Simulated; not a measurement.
# WS: magnetic order and moments

This session on WS sets out to find which magnetic order is lowest.

Computed with an electronic-structure code (DFT PBE, scalar-relativistic, plane waves, PAW for the base; runs at other levels say so in their headings and inputs, unless a step's input says otherwise).

1 further run of the same task is left out (for a known fault of the program).

## (1) Starting point

It takes space group F-43m (No. 216, cubic). The conventional cell has a = 5.334 Å, b = 5.334 Å, c = 5.334 Å, α = 90.00°, β = 90.00°, γ = 90.00°. W (site symmetry -43m) is surrounded by 4 S at 2.31 Å. S (site symmetry -43m) is surrounded by 4 W at 2.31 Å.

Coordinates:

```cif
data_structure
_symmetry_space_group_name_H-M 'P 1'
_symmetry_Int_Tables_number 1
_cell_length_a 3.7716
_cell_length_b 3.7716
_cell_length_c 3.7716
_cell_angle_alpha 60.000
_cell_angle_beta 60.000
_cell_angle_gamma 60.000
_cell_volume 37.94
loop_
_atom_site_label
_atom_site_type_symbol
_atom_site_fract_x
_atom_site_fract_y
_atom_site_fract_z
_atom_site_occupancy
W1 W 0.00000 0.00000 0.00000 1
S1 S 0.25000 0.25000 0.25000 1
```

It is the result of an earlier relaxation at this level (volume 18.97 Å³/atom; gap on the mesh: none (metal)).

This is a hypothetical structure, made by putting the elements on a prototype's sites.

## (2) Magnetic start with U = 7 eV: large parallel starting moments

Contents of input.yaml:

```yaml
crystal:
  lattice:
    - [0.0, 2.6669566061, 2.6669566061]
    - [2.6669566061, 0.0, 2.6669566061]
    - [2.6669566061, 2.6669566061, 0.0]
  atoms:
    - { symbol: W, position: [0.0, 0.0, 0.0], spin: 2.5 }
    - { symbol: S, position: [0.25, 0.25, 0.25] }
basis:
  ecutwfc: 420
kpoints:
  mp_grid: { grid: [14, 14, 14] }
hamiltonian:
  xc: pbe
  hubbard: { sites: [{ species: W, l: d, u_eff: 7.0 }] }
scf:
  occupations: { method: gaussian, width: 0.05 }
output:
  forces: true
  stress: true
  eigenvalues: true
  populations: true
magnetization:
  spin_polarized: true
```

Started as:

```bash
dft run input.yaml --threads 1 --pin off --max-ram 2560MiB --backend cpu --events-out ev --progress --plain --runs-dir out
```

The program printed:

```text
Warning: RAYON_NUM_THREADS=1 ignored (pool sized by the plan → 1); use --threads N
W: projections on atomic orbitals take those of the free atom [Kr 4d10 4f14] 5s2 5p6 5d4 6s2, of charge +0.00 (hamiltonian.pseudopotentials.projection_atoms); the dataset's partial waves leave at most 6.5e-5 of an orbital's norm unspanned inside its sphere
S: projections on atomic orbitals take those of the free atom [Ne] 3s2 3p4, of charge +0.00 (hamiltonian.pseudopotentials.projection_atoms); the dataset's partial waves leave at most 1.6e-7 of an orbital's norm unspanned inside its sphere
Engine: dft, x86_64-unknown-linux-gnu
Pseudopotentials: kind: paw
Pseudopotential: W, paw, valence charge 14, recommended cutoff 420 eV (normal), W.paw
Pseudopotential: S, paw, valence charge 6, recommended cutoff 420 eV (normal), S.paw
Functional definition: PBE
  parameter kappa = 0.804
  parameter beta = 0.06672455060314922
  exchange = pbe_x(kappa = kappa, mu = beta*pi^2/3)
  correlation = pbe_c(beta = beta)
Crystal: 2 atoms, lattice volume = 37.938 Å³
Basis set: ecut = 420 eV, 725 PW (Γ), exchange–correlation on 54×54×54 points (8 copies of the dense FFT grid, shifted against one another)
Bands: 16, of which v1, the nominal top of the filled ones, is band 10 counted from 1 (9 counted from 0)
Symmetry: 24 space group operations
Space group: F-43m (ITA 216), of the structure as read, at distance tolerance 3.4e-5 Å
Magnetic group: BNS 216.74 (UNI 1576), of the structure as read, at distance tolerance 3.4e-5 Å
k-points: 104 of 2744 (time reversal used)
Non-local potential: W, projectors of the file, l = 0: 3, l = 1: 2, l = 2: 2, l = 3: 1
Non-local potential: S, projectors of the file, l = 0: 2, l = 1: 2, l = 2: 2
PAW form: soft (Blöchl's): semilocal exchange-correlation on the pseudo side does not see the compensation charge
PAW one-centre angular grid: W, 590 points (default); XC on 64 Gauss nodes
PAW one-centre angular grid: S, 110 points (default); XC on 64 Gauss nodes
Initial density: superposition of atomic densities (chi_scale 0.1, normalization cell)
Starting moments: Σ|m| = 2.5 μB on 1 of 2 sites
Initial wavefunctions: pseudopotential atomic-orbital guess
Functional: x = pbe(κ = 0.804, μ = 0.2195149727645171), c = pbe(β = 0.06672455060314922)
SCF iter   1: F=—  HF=-11277.857701 eV  |F-HF|=—  |Δ(HF+E_count)|=         —  Δρ=4.73e-2 (↑4.16e-2 ↓4.73e-2)  dr2=7.03e-1  dr2_m=5.45e-1  M=2.904 μB ∫|m|=3.022 μB  β_m=0.30  ethr=3.10e-3  ⟨swp⟩=5.7  Hψ=18941  notcnv=0
preconditioner: auto → Kerker (q_TF=auto, 2.452 Å⁻¹)  [metal: Δε(μ)=0.008 eV  Ē_g=11.169 eV  σ=0.050 eV  W_gap=0.09  n_scr=14 (ndim 8)  ℏωp=20.9 eV  f_vac=0.000  D(μ)=1.45/eV (n_scr^D=14)]
spin=Collinear: Kerker preconditioning applied to the charge; magnetization (m = ρ↑ − ρ↓) channel mixes plain (no charge-response kernel on spin).
SCF iter   2: F=—  HF=-11278.273771 eV  |F-HF|=—  |Δ(HF+E_count)|=   4.16e-1  Δρ=3.49e-2 (↑2.97e-2 ↓3.49e-2)  dr2=3.69e-1  dr2_m=2.87e-1  M=2.975 μB ∫|m|=3.126 μB  β_m=0.30  ethr=3.10e-3  ⟨swp⟩=1.5  Hψ=5500  notcnv=0  defer=80
SCF iter   3: F=—  HF=-11278.499140 eV  |F-HF|=—  |Δ(HF+E_count)|=   2.25e-1  Δρ=2.24e-2 (↑2.15e-2 ↓2.24e-2)  dr2=5.68e-2  dr2_m=1.57e-1  M=2.973 μB ∫|m|=3.172 μB  β_m=1.00  ethr=1.84e-3  ⟨swp⟩=2.0  Hψ=4956  notcnv=0  defer=284
SCF iter   4: F=—  HF=-11278.773226 eV  |F-HF|=—  |Δ(HF+E_count)|=   2.74e-1  Δρ=6.11e-3 (↑6.11e-3 ↓2.94e-3)  dr2=1.98e-2  dr2_m=5.13e-3  M=3.076 μB ∫|m|=3.340 μB  β_m=1.00  ethr=2.84e-4  ⟨swp⟩=2.6  Hψ=7527  notcnv=0  defer=289
SCF iter   5: F=—  HF=-11278.841682 eV  |F-HF|=—  |Δ(HF+E_count)|=   6.85e-2  Δρ=2.46e-3 (↑2.46e-3 ↓1.60e-3)  dr2=3.69e-3  dr2_m=5.54e-4  M=3.110 μB ∫|m|=3.393 μB  β_m=1.00  ethr=9.89e-5  ⟨swp⟩=2.5  Hψ=5537  notcnv=0  defer=289
SCF iter   6: F=—  HF=-11278.877492 eV  |F-HF|=—  |Δ(HF+E_count)|=   3.58e-2  Δρ=9.52e-4 (↑8.69e-4 ↓9.52e-4)  dr2=9.64e-4  dr2_m=6.38e-5  M=3.125 μB ∫|m|=3.414 μB  β_m=0.30  ethr=1.84e-5  ⟨swp⟩=2.0  Hψ=4924  notcnv=0  defer=289
Mixer restart at iter 6: flushing history
spin-set hold released at iteration 6 (site moments contracting): the magnetisation degrees of freedom join the quasi-Newton model from the next iteration; the mixer history was flushed
SCF iter   7: F=—  HF=-11278.895211 eV  |F-HF|=—  |Δ(HF+E_count)|=   1.77e-2  Δρ=8.80e-4 (↑8.80e-4 ↓6.84e-4)  dr2=4.11e-4  dr2_m=1.26e-4  M=3.136 μB ∫|m|=3.428 μB  β_m=0.65  ethr=4.82e-6  ⟨swp⟩=2.0  Hψ=4371  notcnv=0  defer=288
SCF iter   8: F=—  HF=-11278.917368 eV  |F-HF|=—  |Δ(HF+E_count)|=   2.22e-2  Δρ=1.03e-3 (↑1.03e-3 ↓4.02e-4)  dr2=7.84e-4  dr2_m=1.16e-4  M=3.175 μB ∫|m|=3.473 μB  β_m=0.82  ethr=2.06e-6  ⟨swp⟩=2.6  Hψ=6025  notcnv=0  defer=288
SCF iter   9: F=—  HF=-11278.917641 eV  |F-HF|=—  |Δ(HF+E_count)|=   2.73e-4  Δρ=3.19e-4 (↑3.19e-4 ↓2.80e-4)  dr2=7.87e-5  dr2_m=2.02e-5  M=3.188 μB ∫|m|=3.488 μB  β_m=0.91  ethr=2.06e-6  ⟨swp⟩=2.4  Hψ=5129  notcnv=0  defer=287
[... 63 lines left out ...]
iteration 71: the SCF's residuals had fallen too slowly under its mixing. It goes on by minimising its free energy, and can end on another state than longer mixing would; under `scf.algorithm: density_mixing` no SCF does so, but by `scf.convergence.dm_fallback`
[... 2 lines left out ...]
SCF iter  74: F=—  HF=-11278.920437 eV  |F-HF|=—  |Δ(HF+E_count)|=   1.85e-5  Δρ=4.53e-5 (↑4.53e-5 ↓1.74e-5)  dr2=1.97e-6  dr2_m=1.11e-7  M=3.404 μB ∫|m|=3.704 μB  ethr=1.34e-9  ⟨swp⟩=2.7  Hψ=15069  notcnv=0
SCF iter  75: F=—  HF=-11278.920437 eV  |F-HF|=—  |Δ(HF+E_count)|=   7.02e-7  Δρ=1.02e-5 (↑1.02e-5 ↓7.31e-6)  dr2=1.74e-7  dr2_m=1.87e-9  M=3.404 μB ∫|m|=3.704 μB  ethr=1.34e-9  ⟨swp⟩=1.7  Hψ=11168  notcnv=0
SCF iter  76: F=-11278.920437 eV  HF=-11278.920437 eV  |F-HF|=6.98e-10  |Δ(HF+E_count)|=   5.02e-8  Δρ=1.11e-6 (↑1.11e-6 ↓9.84e-7)  dr2=3.39e-10  dr2_m=3.01e-10  M=3.404 μB ∫|m|=3.704 μB  ethr=5.00e-10  ⟨swp⟩=2.7  Hψ=9642  notcnv=0
SCF iter  77: F=-11278.920437 eV  HF=-11278.920437 eV  |F-HF|=7.00e-10  |Δ(HF+E_count)|=    0.00e0  Δρ=1.12e-6 (↑1.12e-6 ↓9.87e-7)  dr2=3.43e-10  dr2_m=3.04e-10  M=3.404 μB ∫|m|=3.704 μB  ethr=1.70e-12  ⟨swp⟩=1.0  Hψ=10587  notcnv=0
SCF 1 converged in 77 iterations: F = -11278.920437 eV  dr2 = 3.43e-10
Initial density: read from a saved state, or passed on in memory by an earlier SCF of this step, an earlier step, the calling program or the single point that the run made first
Starting moments: Σ|m| = 2.5 μB on 1 of 2 sites; this step starts from the density that it was given
Initial wavefunctions: those read from a saved state, or passed on in memory by an earlier step or the calling program
iter 1 solved again at ethr=1.71e-12 eV; its pass at ethr=5.00e-6 eV (dr2=3.43e-10 eV) is discarded
SCF iter   1: F=—  HF=-11278.920437 eV  |F-HF|=—  |Δ(HF+E_count)|=         —  Δρ=1.12e-6 (↑1.12e-6 ↓9.86e-7)  dr2=3.43e-10  dr2_m=3.04e-10  M=3.404 μB ∫|m|=3.704 μB  ethr=1.71e-12  ⟨swp⟩=1.0  Hψ=21069  notcnv=0
preconditioner: auto → Kerker (q_TF=auto, 2.452 Å⁻¹)  [metal: Δε(μ)=0.040 eV  Ē_g=11.737 eV  σ=0.050 eV  W_gap=0.42  n_scr=14 (ndim 8)  ℏωp=20.9 eV  f_vac=0.001  D(μ)=0.74/eV (n_scr^D=0)]
spin=Collinear: Kerker preconditioning applied to the charge; magnetization (m = ρ↑ − ρ↓) channel mixes plain (no charge-response kernel on spin).
SCF iter   2: F=—  HF=-11278.793457 eV  |F-HF|=—  |Δ(HF+E_count)|=   1.27e-1  Δρ=1.24e-2 (↑1.24e-2 ↓6.60e-3)  dr2=1.67e-1  dr2_m=1.13e-2  M=2.069 μB ∫|m|=2.245 μB  ethr=5.00e-6  ⟨swp⟩=1.0  Hψ=23024  notcnv=0
SCF iter   3: F=—  HF=-11278.905770 eV  |F-HF|=—  |Δ(HF+E_count)|=   1.12e-1  Δρ=1.48e-3 (↑1.48e-3 ↓1.23e-3)  dr2=9.58e-4  dr2_m=5.00e-4  M=2.867 μB ∫|m|=3.160 μB  ethr=1.74e-5  ⟨swp⟩=1.0  Hψ=10909  notcnv=0
SCF iter   4: F=—  HF=-11278.918059 eV  |F-HF|=—  |Δ(HF+E_count)|=   1.23e-2  Δρ=6.61e-5 (↑6.61e-5 ↓6.53e-5)  dr2=1.90e-6  dr2_m=1.12e-6  M=3.220 μB ∫|m|=3.524 μB  ethr=5.00e-6  ⟨swp⟩=1.0  Hψ=9629  notcnv=0
SCF iter   5: F=—  HF=-11278.920424 eV  |F-HF|=—  |Δ(HF+E_count)|=   2.36e-3  Δρ=1.51e-4 (↑1.51e-4 ↓6.30e-5)  dr2=1.02e-5  dr2_m=2.80e-6  M=3.401 μB ∫|m|=3.701 μB  ethr=3.07e-8  ⟨swp⟩=1.0  Hψ=12043  notcnv=0
an SCF towards the filling of the open d shells in which the orbitals that avoid the neighbouring atoms hold both spins ahead of the others, with the run's symmetry operations kept, reached no lower state that the run goes on to. This is no proof of a minimum
SCF converged after 77 iterations
Magnetization: 3.4043 μB (11.7022 up, 8.2978 down)
Absolute magnetization: 3.7052 μB (∫|ρ↑−ρ↓|, with the PAW one-centre terms)
Spin contamination: 0.1249 ħ² per cell (⟨S²⟩ above its minimum at these occupations)
Per-site moments (μB) at R_I (Å): [(1.9818533895387815, 0.9527315208152481), (-0.11269136992389304, 0.9527315208152481)]
Free energy (F): -11278.920437 eV
Harris-Foulkes:  -11278.920437 eV  (|F-HF|=7.00e-10)
Internal energy: -11278.919515 eV  (E = F + TS)
E sigma→0 (E₀):  -11278.919976 eV
Entropy (-TS):   -0.000922 eV (-0.461 meV/atom)
Fermi energy:    14.074042 eV
--- Per-component energies (eV) ---
  E_band       = -184.205771
  E_kinetic    = 571.185867
  E_local      = -1158.952204  (includes V_loc(G=0)·N_el)
  E_nonlocal   = 33.289766
  E_hartree    = 420.742828
  E_xc         = -366.580087
  E_vxc        = -329.656790  (∫ρ·V_xc dr)
  E_hubbard    = 4.471724  (on-site DFT+U / exact-exchange correction)
  E_vhub       = -8.412528  (the Hubbard potential's part of the band-sum identity)
  E_paw        = -9165.435189  (= ΣΔE_a)
  E_vpaw       = -133.144888  (= ΣTr[D̂ρ^β])
  E_aug_tail   = -0.000053  (compensation charges beyond the density's cutoff)
  E_ewald      = -1617.642167
  E_smearing   = -0.000922  (= −TS)
  E_closure    = 0.000000  (closes the sum)
  Σ components = -11278.920437   (vs F -11278.920437, Δ=0.00e0)
--- Forces (eV/Å), atoms counted from 1 ---
  atom   1  W     -0.00000000    -0.00000000     0.00000000
  atom   2  S     -0.00000000    -0.00000000     0.00000000
  max |Σ_I F_I| component: 1.46e-16 eV/Å
--- Stress (GPa, compression-positive) ---
       33.608324       0.000000       0.000000
        0.000000      33.608324      -0.000000
        0.000000      -0.000000      33.608324
  P = ⅓ Tr σ = 33.6083 GPa (336.083 kbar)
--- Band table (eV; the first three rows and the last of 208) ---
  k-point 0 ↑: bands = ["-60.7535", "-25.3852", "-25.3852", "-25.3852", "-2.5458", "5.8845", "5.8845", "5.8845", "8.7792", "8.7792", "13.4507", "16.9266", "16.9266", "16.9266", "20.5426", "20.5426"]
  k-point 1 ↑: bands = ["-60.7534", "-25.3898", "-25.3859", "-25.3859", "-2.5033", "5.8309", "5.9172", "5.9172", "8.7607", "8.7607", "13.6528", "16.6972", "16.9220", "16.9220", "20.1754", "20.5402"]
  k-point 2 ↑: bands = ["-60.7533", "-25.4025", "-25.3878", "-25.3878", "-2.3860", "5.7127", "6.0010", "6.0010", "8.7347", "8.7347", "14.1571", "16.0709", "16.8215", "16.8215", "19.4305", "20.6113"]
  k-point 103 ↓: bands = ["-59.4647", "-23.7118", "-23.6825", "-23.6675", "-0.8427", "7.2924", "7.9704", "8.7997", "13.5522", "15.5937", "17.3576", "17.8473", "19.5888", "21.4466", "21.8772", "22.7049"]
Occupation matrices written to <dir>
--- Löwdin populations: 2 sites ---
  site symbol       q [e]    m [muB]
     0      W     13.5128     3.4890
     1      S      6.2093    -0.2404
  spilling = 0.013894 (of n_electrons = 20.000000)
```

Run time: 2.3 min. Hardware: 1 thread of Intel Xeon at 2.70GHz, shared host; peak memory 0.66 GiB.

Read-out: -5639.4600 eV/atom at zero smearing, pressure 33.61 GPa and no gap on the mesh. Site moments in spheres: W +1.98, S -0.11 μB; cell moment 3.40 μB. The log warns that the count of filled bands differs between k-points; that the state wasn't tested for a lower one.

## (3) Start: no spin polarisation, with r2SCAN

Contents of input.yaml:

```yaml
crystal:
  lattice:
    - [0.0, 2.6669566061, 2.6669566061]
    - [2.6669566061, 0.0, 2.6669566061]
    - [2.6669566061, 2.6669566061, 0.0]
  atoms:
    - { symbol: W, position: [0.0, 0.0, 0.0] }
    - { symbol: S, position: [0.25, 0.25, 0.25] }
basis:
  ecutwfc: 500
kpoints:
  mp_grid: { grid: [14, 14, 14] }
hamiltonian:
  xc: r2scan
scf:
  occupations: { method: gaussian, width: 0.1 }
  lower_state_search: "off"
output:
  forces: true
  stress: true
  eigenvalues: true
```

Started as:

```bash
dft run input.yaml --threads 1 --pin off --max-ram 2560MiB --backend cpu --events-out ev --progress --plain --runs-dir out
```

The program printed:

```text
Warning: RAYON_NUM_THREADS=1 ignored (pool sized by the plan → 1); use --threads N
Engine: dft, x86_64-unknown-linux-gnu
Pseudopotentials: kind: paw
Pseudopotential: W, paw, valence charge 14, recommended cutoff 500 eV (meta_gga), W.paw
Pseudopotential: S, paw, valence charge 6, recommended cutoff 500 eV (meta_gga), S.paw
Functional definition: r2SCAN
  parameter k0 = 0.174
  parameter k1 = 0.065
  parameter a1 = 4.9479
  exchange = r2scan_x(k0 = k0, k1 = k1, a1 = a1)
  correlation = r2scan_c
Crystal: 2 atoms, lattice volume = 37.938 Å³
Basis set: ecut = 500 eV, 941 PW (Γ), exchange–correlation on 120×120×120 points (64 copies of the dense FFT grid, shifted against one another)
Bands: 14, of which v1, the nominal top of the filled ones, is band 10 counted from 1 (9 counted from 0)
Symmetry: 24 space group operations
Space group: F-43m (ITA 216), of the structure as read, at distance tolerance 3.4e-5 Å
k-points: 104 of 2744 (time reversal used)
Non-local potential: W, projectors of the file, l = 0: 3, l = 1: 2, l = 2: 2, l = 3: 1
Non-local potential: S, projectors of the file, l = 0: 2, l = 1: 2, l = 2: 2
PAW form: soft (Blöchl's): semilocal exchange-correlation on the pseudo side does not see the compensation charge
PAW frozen core: W, regenerated for the run's functional (the file was generated under x = pbe(κ = 0.804, μ = 0.2195149727645171), c = pbe(β = 0.06672455060314922))
PAW frozen core: S, regenerated for the run's functional (the file was generated under x = pbe(κ = 0.804, μ = 0.2195149727645171), c = pbe(β = 0.06672455060314922))
PAW one-centre angular grid: W, 590 points (default); XC on 160 Gauss nodes
PAW one-centre angular grid: S, 302 points (default); XC on 160 Gauss nodes
Initial density: superposition of atomic densities (neutral atoms: chi_scale 0, normalization atom), corrected by the library's trained network
Initial wavefunctions: pseudopotential atomic-orbital guess
Functional: x = r2scan, c = r2scan; τ floored in thin density (d = 2e-4 eV/Å³)
SCF iter   1: F=-11302.199096 eV  HF=-11302.220246 eV  |F-HF|=2.11e-2  |Δ(HF+E_count)|=         —  Δρ=1.30e-2  dr2=8.29e-2  dr2_τ=7.25e-2  ethr=1.77e-3  ⟨swp⟩=5.5  Hψ=9262  notcnv=0
preconditioner: auto → Kerker (q_TF=auto, 2.452 Å⁻¹)  [metal: Δε(μ)=0.007 eV  Ē_g=9.168 eV  σ=0.100 eV  W_gap=0.04  n_scr=14 (ndim 8)  ℏωp=20.9 eV  f_vac=0.002  D(μ)=1.85/eV (n_scr^D=14)]
SCF iter   2: F=-11302.235097 eV  HF=-11302.236263 eV  |F-HF|=1.17e-3  |Δ(HF+E_count)|=   1.60e-2  Δρ=5.87e-3  dr2=1.36e-2  dr2_τ=1.55e-3  ethr=4.14e-4  ⟨swp⟩=2.0  Hψ=3125  notcnv=0
SCF iter   3: F=-11302.237110 eV  HF=-11302.237029 eV  |F-HF|=8.09e-5  |Δ(HF+E_count)|=   7.66e-4  Δρ=2.40e-3  dr2=2.95e-3  dr2_τ=1.13e-4  ethr=6.81e-5  ⟨swp⟩=1.5  Hψ=2110  notcnv=0
SCF iter   4: F=-11302.237534 eV  HF=-11302.237413 eV  |F-HF|=1.21e-4  |Δ(HF+E_count)|=   3.85e-4  Δρ=5.90e-4  dr2=1.33e-4  dr2_τ=4.38e-6  ethr=1.48e-5  ⟨swp⟩=2.0  Hψ=2372  notcnv=0
SCF iter   5: F=-11302.237583 eV  HF=-11302.237579 eV  |F-HF|=3.83e-6  |Δ(HF+E_count)|=   1.65e-4  Δρ=1.86e-4  dr2=1.87e-5  dr2_τ=1.26e-6  ethr=6.64e-7  ⟨swp⟩=2.0  Hψ=2447  notcnv=0
SCF iter   6: F=-11302.237592 eV  HF=-11302.237590 eV  |F-HF|=1.59e-6  |Δ(HF+E_count)|=   1.13e-5  Δρ=4.84e-5  dr2=1.25e-6  dr2_τ=4.18e-8  ethr=9.35e-8  ⟨swp⟩=2.0  Hψ=2000  notcnv=0
SCF iter   7: F=-11302.237592 eV  HF=-11302.237592 eV  |F-HF|=5.01e-9  |Δ(HF+E_count)|=   2.24e-6  Δρ=1.36e-5  dr2=1.04e-7  dr2_τ=2.82e-9  ethr=6.26e-9  ⟨swp⟩=2.4  Hψ=2370  notcnv=0
SCF iter   8: F=-11302.237592 eV  HF=-11302.237592 eV  |F-HF|=3.11e-9  |Δ(HF+E_count)|=   2.40e-8  Δρ=3.25e-6  dr2=4.18e-9  dr2_τ=2.27e-10  ethr=5.00e-10  ⟨swp⟩=5.9  Hψ=6368  notcnv=0
SCF 1 converged in 8 iterations: F = -11302.237592 eV  dr2 = 4.18e-9
SCF converged after 8 iterations
Free energy (F): -11302.237592 eV
Harris-Foulkes:  -11302.237592 eV  (|F-HF|=3.11e-9)
Internal energy: -11302.228012 eV  (E = F + TS)
E sigma→0 (E₀):  -11302.232802 eV
Entropy (-TS):   -0.009580 eV (-4.790 meV/atom)
Fermi energy:    13.128115 eV
--- Per-component energies (eV) ---
  E_band       = -200.146279
  E_kinetic    = 562.826371
  E_local      = -1149.663840  (includes V_loc(G=0)·N_el)
  E_nonlocal   = 31.633283
  E_hartree    = 415.629861
  E_xc         = -340.251837
  E_vxc        = -353.958979  (∫ρ·V_xc dr)
  E_paw        = -9204.061920  (= ΣΔE_a)
  E_vpaw       = -140.204687  (= ΣTr[D̂ρ^β])
  E_aug_tail   = -0.000048  (compensation charges beyond the density's cutoff)
  E_vtau       = 17.961502  (kinetic-family band-sum trace: ∫τ·v_τ [+ j·A + Jᵃ·Aᵃ] dr)
  E_ewald      = -1617.642167
  E_core_change = -0.697716  (= ΣΔE_core)
  E_smearing   = -0.009580  (= −TS)
  E_closure    = 0.000000  (closes the sum)
  Σ components = -11302.237592   (vs F -11302.237592, Δ=0.00e0)
--- Forces (eV/Å), atoms counted from 1 ---
  atom   1  W      0.00000000     0.00000000    -0.00000000
  atom   2  S     -0.00000000     0.00000000    -0.00000000
  max |Σ_I F_I| component: 1.65e-16 eV/Å
--- Stress (GPa, compression-positive) ---
       -2.813415       0.000000       0.000000
       -0.000000      -2.813415      -0.000000
        0.000000      -0.000000      -2.813415
  P = ⅓ Tr σ = -2.8134 GPa (-28.134 kbar)
--- Band table (eV; the first three rows and the last of 104) ---
  k-point 0: bands = ["-62.7434", "-26.4526", "-26.4526", "-26.4526", "-3.4235", "6.6511", "6.6511", "6.6511", "12.3411", "12.3411", "14.1325", "18.1279", "18.1279", "18.1279"]
  k-point 1: bands = ["-62.7432", "-26.4574", "-26.4533", "-26.4533", "-3.3754", "6.5725", "6.6800", "6.6800", "12.3085", "12.3085", "14.3502", "17.9186", "18.1666", "18.1666"]
  k-point 2: bands = ["-62.7429", "-26.4709", "-26.4553", "-26.4553", "-3.2395", "6.3798", "6.7590", "6.7590", "12.2437", "12.2437", "14.9125", "17.3439", "18.1689", "18.1689"]
  k-point 103: bands = ["-62.7401", "-26.5335", "-26.5029", "-26.4872", "-2.0591", "6.1082", "6.7206", "8.0530", "10.7878", "12.1360", "13.5350", "14.8677", "16.2488", "20.9494"]
```

Wall time 9.7 s (1 thread of Intel Xeon at 2.70GHz, shared host); peak memory 0.52 GiB.

Result: -5651.1164 eV/atom at zero smearing, pressure -2.81 GPa and no gap on the mesh.

(Continued in part 2 of 2.)
